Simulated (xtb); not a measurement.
# InH2ClO (SMILES [OH][InH][Cl]): levels of theory compared

We compute a comparison of 3 runs (GFN-FF, GFN2-xTB, GFN1-xTB) of InH2ClO. 

The calculation is run with xtb 6.7.1.

2 further runs of the same task are left out: 2 set aside as unsound or not needed.

### Step 1. The structure to begin with

The species is InH2ClO (5 atoms), meant as a singlet with charge 0. SMILES: `[OH][InH][Cl]`. The coordinates come from a PBE0-D4/def2-TZVP relaxation. This is one conformer, not always the lowest.

Bond lengths: O1–In2 1.968 Å, In2–Cl3 2.333 Å, O1–H4 0.961 Å, In2–H5 1.688 Å. Angles: O1–In2–Cl3 109.8°, O1–In2–H5 126.8°, Cl3–In2–H5 123.4°, In2–O1–H4 111.6°.

### Step 2. Energy and forces at GFN-FF (run 1)

xtb.inp

```
$chrg 0
$spin 0
$end
```

start.xyz

```xyz
5
start
O     -1.390100     0.131800    -0.577000
In     0.449500     0.401800     0.067200
Cl     1.287900    -1.597300     0.930400
H     -1.681700    -0.774800    -0.447000
H      1.334300     1.838500     0.026500
```

Run with:

```bash
$ xtb --grad --gfnff -I xtb.inp -- start.xyz > run.log
```

Standard output:

```text
* xtb version 6.7.1
[...]
         ::                     SUMMARY                     ::
         :::::::::::::::::::::::::::::::::::::::::::::::::::::
         :: total energy              -0.395843851037 Eh    ::
         :: gradient norm              0.022089081168 Eh/a0 ::
         ::.................................................::
         :: bond energy               -0.358647393582 Eh    ::
         :: angle energy               0.000724926040 Eh    ::
         :: torsion energy             0.000226558860 Eh    ::
         :: repulsion energy           0.030859786130 Eh    ::
         :: electrostat energy        -0.067502722690 Eh    ::
         :: dispersion energy         -0.001483897010 Eh    ::
         :: HB energy                 -0.000001994397 Eh    ::
         :: XB energy                  0.000000000000 Eh    ::
         :: bonded atm energy         -0.000019114388 Eh    ::
         :: external energy            0.000000000000 Eh    ::
         :: add. restraining           0.000000000000 Eh    ::
         :: total charge              -0.000000000000 e     ::
[...]
molecular dipole:
                 x           y           z       tot (Debye)
 q only:        0.241       0.164       0.050       0.752
           -------------------------------------------------
          | TOTAL ENERGY               -0.395843851037 Eh   |
          | GRADIENT NORM               0.022089081168 Eh/α |
           -------------------------------------------------
########################################################################
[WARNING] Runtime exception occurred
-1- gfnff_setup: Could not read topology file.
########################################################################
[...]
```

Standard error:

```text
normal termination of xtb
```

Run time: 0.026 s. Hardware: 1 thread of Intel Xeon Platinum 8559C (Emerald Rapids), shared host.

### Step 3. Energy and forces at GFN2-xTB (run 2)

.CHRG

```
0
```

.UHF

```
0
```

Edit start.xyz of step 2 so:

```diff
@@ -1,3 +1,3 @@
 5
-start
+
 O     -1.390100     0.131800    -0.577000
```

Run with:

```bash
$ xtb start.xyz --gfn 2 --json --grad | tee xtb.out
```

Standard output:

```text
* xtb version 6.7.1
[...]
          :  # basis functions                  26          :
[...]
          :  # electrons                        18          :
[...]
          :  Hamiltonian                  GFN2-xTB          :
[...]
          :  net charge                          0          :
          :  unpaired electrons                  0          :
[...]
   *** convergence criteria satisfied after 12 iterations ***
[...]
         ::                     SUMMARY                     ::
         :::::::::::::::::::::::::::::::::::::::::::::::::::::
         :: total energy             -10.898404052040 Eh    ::
         :: gradient norm              0.013829464848 Eh/a0 ::
         :: HOMO-LUMO gap              3.641689195898 eV    ::
         ::.................................................::
         :: SCC energy               -10.923367628996 Eh    ::
         :: -> isotropic ES            0.045599748387 Eh    ::
         :: -> anisotropic ES          0.000452267245 Eh    ::
         :: -> anisotropic XC         -0.000348357429 Eh    ::
         :: -> dispersion             -0.002138593830 Eh    ::
         :: repulsion energy           0.024963576956 Eh    ::
         :: add. restraining           0.000000000000 Eh    ::
         :: total charge               0.000000000000 e     ::
         :::::::::::::::::::::::::::::::::::::::::::::::::::::
[...]
         9        2.0000           -0.4361022             -11.8669 (HOMO)
        10                         -0.3022726              -8.2253 (LUMO)
[...]
     #   Z          covCN         q      C6AA      α(0)
     1   8 O        1.556    -0.489    22.725     6.432
     2  49 In       2.480     0.282   276.039    31.814
     3  17 Cl       0.786    -0.173   104.446    15.634
     4   1 H        0.841     0.324     0.647     1.261
     5   1 H        0.908     0.056     2.251     2.347
[...]
     #   Z sym  total        # sym  WBO       # sym  WBO       # sym  WBO
 ---------------------------------------------------------------------------
     1   8 O    2.184 --     2 In   1.069     4 H    0.857     5 H    0.143
                             3 Cl   0.115
     2  49 In   2.853 --     1 O    1.069     3 Cl   1.068     5 H    0.679
     3  17 Cl   1.355 --     2 In   1.068     5 H    0.172     1 O    0.115
     4   1 H    0.895 --     1 O    0.857
     5   1 H    0.997 --     2 In   0.679     3 Cl   0.172     1 O    0.143
 ---------------------------------------------------------------------------
[...]
molecular dipole:
                 x           y           z       tot (Debye)
 q only:        0.213       0.335      -0.007
   full:        0.312       0.321       0.036       1.142
molecular quadrupole (traceless):
[...]
          | TOTAL ENERGY              -10.898404052040 Eh   |
          | GRADIENT NORM               0.013829464848 Eh/α |
          | HOMO-LUMO GAP               3.641689195898 eV   |
           -------------------------------------------------
[...]
```

Standard error:

```text
normal termination of xtb
```

It took 0.034 s on 1 thread of Intel Xeon Platinum 8559C (Emerald Rapids), shared host.

### Step 4. Energy and forces at GFN1-xTB (run 3)

geom.xyz

```xyz
5

O     -1.39010000     0.13180000    -0.57700000
In     0.44950000     0.40180000     0.06720000
Cl     1.28790000    -1.59730000     0.93040000
H     -1.68170000    -0.77480000    -0.44700000
H      1.33430000     1.83850000     0.02650000
```

Run with:

```bash
$ xtb --json --gfn 1 --grad -u 0 -- geom.xyz | tee geom.out
```

Standard output:

```text
* xtb version 6.7.1
[...]
          :  # basis functions                  28          :
[...]
          :  # electrons                        18          :
[...]
          :  Hamiltonian                  GFN1-xTB          :
[...]
          :  net charge                          0          :
          :  unpaired electrons                  0          :
[...]
   *** convergence criteria satisfied after 9 iterations ***
[...]
         ::                     SUMMARY                     ::
         :::::::::::::::::::::::::::::::::::::::::::::::::::::
         :: total energy             -11.595285120228 Eh    ::
         :: gradient norm              0.020162459213 Eh/a0 ::
         :: HOMO-LUMO gap              5.991655295330 eV    ::
         ::.................................................::
         :: SCC energy               -11.629327930317 Eh    ::
         :: -> electrostatic           0.060491857726 Eh    ::
         :: repulsion energy           0.035188557108 Eh    ::
         :: dispersion energy         -0.001145747018 Eh    ::
         :: halogen bond corr.         0.000000000000 Eh    ::
         :: add. restraining           0.000000000000 Eh    ::
         :: total charge              -0.000000000000 e     ::
         :::::::::::::::::::::::::::::::::::::::::::::::::::::
[...]
         9        2.0000           -0.4490832             -12.2202 (HOMO)
        10                         -0.2288939              -6.2285 (LUMO)
[...]
     #   Z sym  total        # sym  WBO       # sym  WBO       # sym  WBO
 ---------------------------------------------------------------------------
     1   8 O    1.997 --     2 In   0.887     4 H    0.876     5 H    0.135
     2  49 In   2.501 --     3 Cl   0.889     1 O    0.887     5 H    0.713
     3  17 Cl   1.146 --     2 In   0.889     5 H    0.155
     4   1 H    0.895 --     1 O    0.876
     5   1 H    1.007 --     2 In   0.713     3 Cl   0.155     1 O    0.135
 ---------------------------------------------------------------------------
[...]
          | TOTAL ENERGY              -11.595285120228 Eh   |
          | GRADIENT NORM               0.020162459213 Eh/α |
          | HOMO-LUMO GAP               5.991655295330 eV   |
           -------------------------------------------------
[...]
```

Standard error:

```text
normal termination of xtb
```

Wall time 0.03 s (1 thread of Intel Xeon Platinum 8559C (Emerald Rapids), shared host).

### Step 5. Overview of the runs

| run | level | energy (Eh) | dipole moment (D) | dispersion energy (kJ/mol) | largest force (eV/Å) | wall time |
| --- | --- | --- | --- | --- | --- | --- |
| 1 | GFN-FF | -0.395844 | 0.75 | -3.90 | 0.748 | 0.026 s |
| 2 | GFN2-xTB | -10.898404 | 1.14 | -5.61 | 0.544 | 0.034 s |
| 3 | GFN1-xTB | -11.595285 | 2.13 | -3.01 | 0.798 | 0.03 s |

### Step 6. Outcome

| quantity | value |
| --- | --- |
| run 3: total energy | -11.59529 Eh |
| run 3: dipole moment | 2.13 D |
| run 3: HOMO energy | -12.22 eV |
| run 3: LUMO energy | -6.23 eV |
| run 3: HOMO–LUMO gap | 5.99 eV |
| run 3: dispersion energy | -3.01 kJ/mol |
| run 3: largest force on an atom | 0.798 eV/Å |

**Reading.** The dipole moment (its size) runs from 0.75 D (GFN-FF) to 2.13 D (GFN1-xTB). Force-field and semi-empirical energies have zeros of their own, so their totals don't compare. All runs together took 0.09 s, the longest 0.034 s.
